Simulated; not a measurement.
# AlO2: properties of a relaxed candidate, part 2 of 2

This session takes a relaxed cell of AlO2 and sets out to see whether it has a gap, which orbitals make up the states near it and how charge is shared.

DFT PBE, scalar-relativistic, plane waves, PAW.

### 3 Variant: starting moments, ecutwfc 700 eV, occupations.method methfessel_paxton

Contents of input.yaml:

```yaml
crystal:
  lattice:
    - [3.5458168728, 0.0, 0.0]
    - [0.0, 1.7460155097, 2.5566118187]
    - [0.0, -1.7460155097, 2.5566118187]
  atoms:
    - { symbol: Al, position: [0.0, 1.000204035, 1.000204035], spin: 3.0 }
    - { symbol: O, position: [0.0, 0.6398283057, 0.6398283057], spin: 0.29 }
    - { symbol: O, position: [0.5, 0.0821732893, 0.0821732893], spin: 0.64 }
basis:
  ecutwfc: "700 eV"
kpoints:
  mp_grid: { grid: [14, 16, 16] }
hamiltonian:
  xc: pbe
scf:
  occupations: { method: methfessel_paxton, width: 0.1 }
output:
  forces: true
  eigenvalues: true
  stress: true
magnetization:
  spin_polarized: true
```

Command:

```console
$ dft run input.yaml --threads 1 --pin off --max-ram 2560MiB --backend cpu --events-out ev --progress --plain --runs-dir out
```

Standard output:

```text
Warning: RAYON_NUM_THREADS=1 ignored (pool sized by the plan → 1); use --threads N
Engine: dft, x86_64-unknown-linux-gnu
Pseudopotentials: kind: paw
Pseudopotential: Al, paw, valence charge 3, recommended cutoff 420 eV (normal), Al.paw
Pseudopotential: O, paw, valence charge 6, recommended cutoff 420 eV (normal), O.paw
Functional definition: PBE
  parameter kappa = 0.804
  parameter beta = 0.06672455060314922
  exchange = pbe_x(kappa = kappa, mu = beta*pi^2/3)
  correlation = pbe_c(beta = beta)
Crystal: 3 atoms, lattice volume = 31.656 Å³
Basis set: ecut = 700 eV, 1339 PW (Γ), exchange–correlation on 64×54×54 points (8 copies of the dense FFT grid, shifted against one another)
Bands: 14, of which v1, the nominal top of the filled ones, is band 8 counted from 1 (7 counted from 0)
Symmetry: 4 space group operations
Space group: Amm2 (ITA 38), of the structure as read, at distance tolerance 3.2e-5 Å
Magnetic group: BNS 38.187 (UNI 285), of the structure as read, at distance tolerance 3.2e-5 Å
k-points: 584 of 3584 (time reversal used)
Non-local potential: Al, projectors of the file, l = 0: 2, l = 1: 2, l = 2: 1
Non-local potential: O, projectors of the file, l = 0: 2, l = 1: 2, l = 2: 1
PAW form: soft (Blöchl's): semilocal exchange-correlation on the pseudo side does not see the compensation charge
PAW one-centre angular grid: Al, 110 points (default); XC on 64 Gauss nodes
PAW one-centre angular grid: O, 110 points (default); XC on 64 Gauss nodes
Initial density: superposition of atomic densities (chi_scale 0.1, normalization cell, long waves kept (reshape's long-wave potential 0.00 eV rms))
Starting moments: Σ|m| = 3.93 μB on 3 of 3 sites
Initial wavefunctions: pseudopotential atomic-orbital guess
Functional: x = pbe(κ = 0.804, μ = 0.2195149727645171), c = pbe(β = 0.06672455060314922)
SCF iter   1: F=—  HF=-1673.120408 eV  |F-HF|=—  |Δ(HF+E_count)|=         —  Δρ=8.80e-2 (↑6.60e-2 ↓8.80e-2)  dr2=3.49e0  dr2_m=8.50e-1  M=0.980 μB ∫|m|=0.993 μB  β_m=0.30  ethr=3.10e-3  ⟨swp⟩=5.5  Hψ=92027  notcnv=0
preconditioner: auto → none  [metal: Δε(μ)=0.002 eV  Ē_g=19.429 eV  σ=0.100 eV  W_gap=0.02  n_scr=6 (ndim 8)  ℏωp=25.6 eV  f_vac=0.000  D(μ)=1.44/eV (n_scr^D=16)  sad-step TF]
SCF iter   2: F=—  HF=-1673.064343 eV  |F-HF|=—  |Δ(HF+E_count)|=   5.61e-2  S|Δr|=    0.00e0  Δρ=5.65e-2 (↑4.10e-2 ↓5.65e-2)  dr2=1.07e0  dr2_m=4.13e-1  M=0.871 μB ∫|m|=0.878 μB  β_m=0.30  ethr=3.10e-3  ⟨swp⟩=2.8  Hψ=39411  notcnv=0  defer=1825
SCF iter   3: F=—  HF=-1673.122775 eV  |F-HF|=—  |Δ(HF+E_count)|=   5.84e-2  S|Δr|=    0.00e0  Δρ=3.94e-2 (↑2.74e-2 ↓3.94e-2)  dr2=4.48e-1  dr2_m=2.17e-1  M=0.945 μB ∫|m|=0.950 μB  β_m=0.30  ethr=3.10e-3  ⟨swp⟩=2.0  Hψ=27901  notcnv=0  defer=1825
SCF iter   4: F=—  HF=-1673.234595 eV  |F-HF|=—  |Δ(HF+E_count)|=   1.12e-1  S|Δr|=    0.00e0  Δρ=2.42e-2 (↑1.94e-2 ↓2.42e-2)  dr2=6.41e-2  dr2_m=1.05e-1  M=0.868 μB ∫|m|=0.871 μB  β_m=0.30  ethr=2.99e-3  ⟨swp⟩=2.0  Hψ=30923  notcnv=0  defer=1921
SCF iter   5: F=—  HF=-1673.333567 eV  |F-HF|=—  |Δ(HF+E_count)|=   9.90e-2  S|Δr|=    0.00e0  Δρ=1.40e-2 (↑1.40e-2 ↓1.38e-2)  dr2=4.38e-3  dr2_m=5.45e-2  M=0.879 μB ∫|m|=0.882 μB  β_m=0.30  ethr=4.27e-4  ⟨swp⟩=2.5  Hψ=24495  notcnv=0  defer=1921
SCF iter   6: F=—  HF=-1673.385263 eV  |F-HF|=—  |Δ(HF+E_count)|=   5.17e-2  S|Δr|=    0.00e0  Δρ=1.06e-2 (↑1.06e-2 ↓1.04e-2)  dr2=3.90e-4  dr2_m=3.18e-2  M=0.890 μB ∫|m|=0.893 μB  β_m=0.30  ethr=2.92e-5  ⟨swp⟩=2.1  Hψ=26151  notcnv=0  defer=1921
SCF iter   7: F=—  HF=-1673.414393 eV  |F-HF|=—  |Δ(HF+E_count)|=   2.91e-2  S|Δr|=    0.00e0  Δρ=8.17e-3 (↑8.16e-3 ↓8.17e-3)  dr2=2.25e-4  dr2_m=1.92e-2  M=0.898 μB ∫|m|=0.903 μB  β_m=0.30  ethr=2.60e-6  ⟨swp⟩=2.0  Hψ=23608  notcnv=0  defer=1921
SCF iter   8: F=—  HF=-1673.430880 eV  |F-HF|=—  |Δ(HF+E_count)|=   1.65e-2  S|Δr|=    0.00e0  Δρ=6.47e-3 (↑6.41e-3 ↓6.47e-3)  dr2=1.17e-4  dr2_m=1.20e-2  M=0.906 μB ∫|m|=0.914 μB  β_m=0.30  ethr=1.50e-6  ⟨swp⟩=2.0  Hψ=25190  notcnv=0  defer=1914
SCF iter   9: F=—  HF=-1673.440339 eV  |F-HF|=—  |Δ(HF+E_count)|=   9.46e-3  S|Δr|=    0.00e0  Δρ=5.46e-3 (↑5.32e-3 ↓5.46e-3)  dr2=1.95e-4  dr2_m=8.37e-3  M=0.916 μB ∫|m|=0.929 μB  β_m=0.30  ethr=7.77e-7  ⟨swp⟩=2.0  Hψ=24633  notcnv=0  defer=1910
SCF iter  10: F=—  HF=-1673.446021 eV  |F-HF|=—  |Δ(HF+E_count)|=   5.68e-3  S|Δr|=    0.00e0  Δρ=4.57e-3 (↑4.49e-3 ↓4.57e-3)  dr2=1.84e-4  dr2_m=5.92e-3  M=0.925 μB ∫|m|=0.944 μB  β_m=0.30  ethr=7.77e-7  ⟨swp⟩=2.0  Hψ=24282  notcnv=0  defer=1906
SCF iter  11: F=—  HF=-1673.449479 eV  |F-HF|=—  |Δ(HF+E_count)|=   3.46e-3  S|Δr|=    0.00e0  Δρ=3.84e-3 (↑3.84e-3 ↓3.83e-3)  dr2=2.74e-5  dr2_m=4.26e-3  M=0.933 μB ∫|m|=0.957 μB  β_m=0.30  ethr=7.77e-7  ⟨swp⟩=2.0  Hψ=23969  notcnv=0  defer=1904
SCF iter  12: F=—  HF=-1673.451663 eV  |F-HF|=—  |Δ(HF+E_count)|=   2.18e-3  S|Δr|=    0.00e0  Δρ=3.32e-3 (↑3.32e-3 ↓3.31e-3)  dr2=2.66e-5  dr2_m=3.18e-3  M=0.941 μB ∫|m|=0.969 μB  β_m=0.30  ethr=1.83e-7  ⟨swp⟩=2.1  Hψ=24946  notcnv=0  defer=1903
SCF iter  13: F=—  HF=-1673.453088 eV  |F-HF|=—  |Δ(HF+E_count)|=   1.42e-3  S|Δr|=    0.00e0  Δρ=2.86e-3 (↑2.86e-3 ↓2.85e-3)  dr2=5.09e-5  dr2_m=2.35e-3  M=0.947 μB ∫|m|=0.980 μB  β_m=0.30  ethr=1.78e-7  ⟨swp⟩=2.2  Hψ=24061  notcnv=0  defer=1903
Mixer restart at iter 13: flushing history
spin-set hold released at iteration 13 (site moments contracting): the magnetisation degrees of freedom join the quasi-Newton model from the next iteration; the mixer history was flushed
SCF iter  14: F=—  HF=-1673.454031 eV  |F-HF|=—  |Δ(HF+E_count)|=   9.43e-4  S|Δr|=    0.00e0  Δρ=2.56e-3 (↑2.56e-3 ↓2.54e-3)  dr2=8.58e-5  dr2_m=1.87e-3  M=0.954 μB ∫|m|=0.990 μB  β_m=0.65  ethr=1.78e-7  ⟨swp⟩=2.0  Hψ=23754  notcnv=0  defer=1902
SCF iter  15: F=—  HF=-1673.455845 eV  |F-HF|=—  |Δ(HF+E_count)|=   1.81e-3  S|Δr|=    0.00e0  Δρ=2.42e-3 (↑1.72e-3 ↓2.42e-3)  dr2=1.98e-3  dr2_m=8.14e-4  M=0.968 μB ∫|m|=1.011 μB  β_m=0.30  ethr=1.78e-7  ⟨swp⟩=3.1  Hψ=29053  notcnv=0  defer=1900
SCF iter  16: F=—  HF=-1673.456095 eV  |F-HF|=—  |Δ(HF+E_count)|=   2.50e-4  S|Δr|=    0.00e0  Δρ=9.77e-4 (↑9.77e-4 ↓9.77e-4)  dr2=6.48e-6  dr2_m=2.73e-4  M=0.980 μB ∫|m|=1.028 μB  β_m=0.65  ethr=1.78e-7  ⟨swp⟩=2.9  Hψ=28993  notcnv=0  defer=1893
SCF iter  17: F=—  HF=-1673.456322 eV  |F-HF|=—  |Δ(HF+E_count)|=   2.26e-4  S|Δr|=    0.00e0  Δρ=2.08e-4 (↑8.78e-5 ↓2.08e-4)  dr2=1.50e-5  dr2_m=3.19e-6  M=0.992 μB ∫|m|=1.045 μB  β_m=0.59  ethr=4.32e-8  ⟨swp⟩=3.3  Hψ=30521  notcnv=0  defer=1890
SCF iter  18: F=—  HF=-1673.456291 eV  |F-HF|=—  |Δ(HF+E_count)|=   3.10e-5  S|Δr|=    0.00e0  Δρ=9.03e-5 (↑5.54e-5 ↓9.03e-5)  dr2=2.35e-6  dr2_m=8.72e-7  M=0.992 μB ∫|m|=1.044 μB  β_m=0.55  ethr=4.32e-8  ⟨swp⟩=2.0  Hψ=23065  notcnv=0  defer=1889
SCF iter  19: F=—  HF=-1673.456291 eV  |F-HF|=—  |Δ(HF+E_count)|=   1.25e-7  S|Δr|=    0.00e0  Δρ=4.83e-5 (↑2.34e-5 ↓4.83e-5)  dr2=3.26e-7  dr2_m=3.12e-7  M=0.992 μB ∫|m|=1.044 μB  β_m=0.78  ethr=1.57e-8  ⟨swp⟩=2.4  Hψ=22964  notcnv=0  defer=1889
SCF iter  20: F=—  HF=-1673.456291 eV  |F-HF|=—  |Δ(HF+E_count)|=   1.48e-7  S|Δr|=    0.00e0  Δρ=1.32e-5 (↑1.32e-5 ↓1.17e-5)  dr2=9.73e-9  dr2_m=4.26e-8  M=0.992 μB ∫|m|=1.044 μB  β_m=0.80  ethr=6.67e-10  ⟨swp⟩=7.3  Hψ=82724  notcnv=0
SCF iter  21: F=-1673.456291 eV  HF=-1673.456291 eV  |F-HF|=4.04e-10  |Δ(HF+E_count)|=   2.78e-8  S|Δr|=    0.00e0  Δρ=2.45e-6 (↑1.18e-6 ↓2.45e-6)  dr2=9.37e-10  dr2_m=8.45e-10  M=0.992 μB ∫|m|=1.044 μB  ethr=6.48e-11  ⟨swp⟩=3.3  Hψ=39272  notcnv=0
SCF 1 converged in 21 iterations: F = -1673.456291 eV  dr2 = 9.37e-10
this state was not tested for a lower state beside it, because cold or Methfessel-Paxton smearing, or corrected tetrahedra, fill the levels in a way that the test cannot read (fill_not_monotonic; see scf.lower_state_search)
SCF converged after 21 iterations
Magnetization: 0.9918 μB (7.9959 up, 7.0041 down)
Absolute magnetization: 1.0438 μB (∫|ρ↑−ρ↓|, with the PAW one-centre terms)
Spin contamination: 0.0033 ħ² per cell (⟨S²⟩ above its minimum at these occupations)
Per-site moments (μB) at R_I (Å): [(-0.005345859153952466, 0.7514830618702294), (0.26972766255734215, 0.7601062001783349), (0.5884507164549136, 0.7514830618702294)]
Free energy (F): -1673.456291 eV
Harris-Foulkes:  -1673.456291 eV  (|F-HF|=4.04e-10)
Internal energy: -1673.456487 eV  (E = F + TS)
E sigma→0 (E₀):  -1673.456340 eV
Entropy (-TS):   0.000196 eV (0.065 meV/atom)
Fermi energy:    4.753542 eV
Step filling:    the computed levels leave a gap of 0.0076 eV = 0.1 smearing widths at the electron count; against every level under it full and every level over it empty, smearing changes F+E_penalty+E_count by +0.015 meV and its σ→0 estimate by -0.034 meV
--- Per-component energies (eV) ---
  E_band       = -29.112617
  E_kinetic    = 375.897312
  E_local      = -736.448822  (includes V_loc(G=0)·N_el)
  E_nonlocal   = 106.400121
  E_hartree    = 258.883626
  E_xc         = -187.362251
  E_vxc        = -217.274844  (∫ρ·V_xc dr)
  E_paw        = -783.849653  (= ΣΔE_a)
  E_vpaw       = -75.454116  (= ΣTr[D̂ρ^β])
  E_aug_tail   = 0.000469  (compensation charges beyond the density's cutoff)
  E_ewald      = -706.977289
  E_smearing   = 0.000196  (= −TS)
  E_closure    = 0.000000  (closes the sum)
  Σ components = -1673.456291   (vs F -1673.456291, Δ=0.00e0)
--- Forces (eV/Å), atoms counted from 1 ---
  atom   1  Al     0.00000000     0.00000000    -0.00257862
  atom   2  O      0.00000000     0.00000000     0.00103093
  atom   3  O      0.00000000     0.00000000     0.00155263
  max |Σ_I F_I| component: 4.95e-6 eV/Å
--- Stress (GPa, compression-positive) ---
        0.146724       0.000000       0.000000
        0.000000      -0.021668       0.000000
        0.000000       0.000000       0.021945
  P = ⅓ Tr σ = 0.0490 GPa (0.490 kbar)
--- Band table (eV; the first three rows and the last of 1168) ---
  k-point 0 ↑: bands = ["-14.3491", "-11.6513", "-0.2946", "0.6423", "2.0932", "3.7743", "3.9377", "4.2792", "9.3674", "15.1567", "15.3652", "20.3619", "20.3852", "22.5459"]
  k-point 1 ↑: bands = ["-14.3188", "-11.6665", "-0.2619", "0.6183", "2.0321", "3.6820", "3.9262", "4.2390", "9.5320", "15.1655", "15.4611", "20.3409", "20.3413", "22.4622"]
  k-point 2 ↑: bands = ["-14.2290", "-11.7131", "-0.1654", "0.5405", "1.8767", "3.4360", "3.8978", "4.1208", "9.9774", "15.1795", "15.7327", "20.2169", "20.3331", "22.1640"]
  k-point 583 ↓: bands = ["-12.2338", "-11.1797", "-0.7765", "0.8132", "1.5313", "2.0215", "4.0974", "4.2191", "13.3058", "16.6735", "17.5009", "19.5160", "20.6787", "21.9641"]
```

Run time: 2.2 min. Hardware: 1 thread of Intel Xeon Platinum 8375C at 2.90GHz (Ice Lake), shared host; peak memory 1.3 GiB.

| run | ending | energy change | pressure (GPa) | gap (eV) | abs. moment (μB) | force (eV/Å) | cycles | time |
| --- | --- | --- | --- | --- | --- | --- | --- | --- |
| step 2 | converged | 0 | 0.0 | 0.00 | 1.03 | 0.00 | - | 90 s |
| variant | converged | -4.3 meV/atom (σ→0) | 0.0 | 0.00 | 1.04 | 0.00 | 21 | 2.2 min |

Changing the spin start, cutoff and smearing moves the energy by -4.3 meV/atom (σ→0 values).

### 4 Summary of results

The summary covers parts 1 to 2.

| quantity | value |
| --- | --- |
| gap | none (metal) |
| states at the Fermi level | 0.51 per eV per cell |
| Bader charges | Al +2.54, O -1.45 to -1.09 e |

There is no gap at this level. Of the projected weight within 0.25 eV of the Fermi level, the largest part is O 2p (98 %). Bader charges reach 2.5 e, so charge transfer in this metal is strong. Other magnetic orders were not searched.
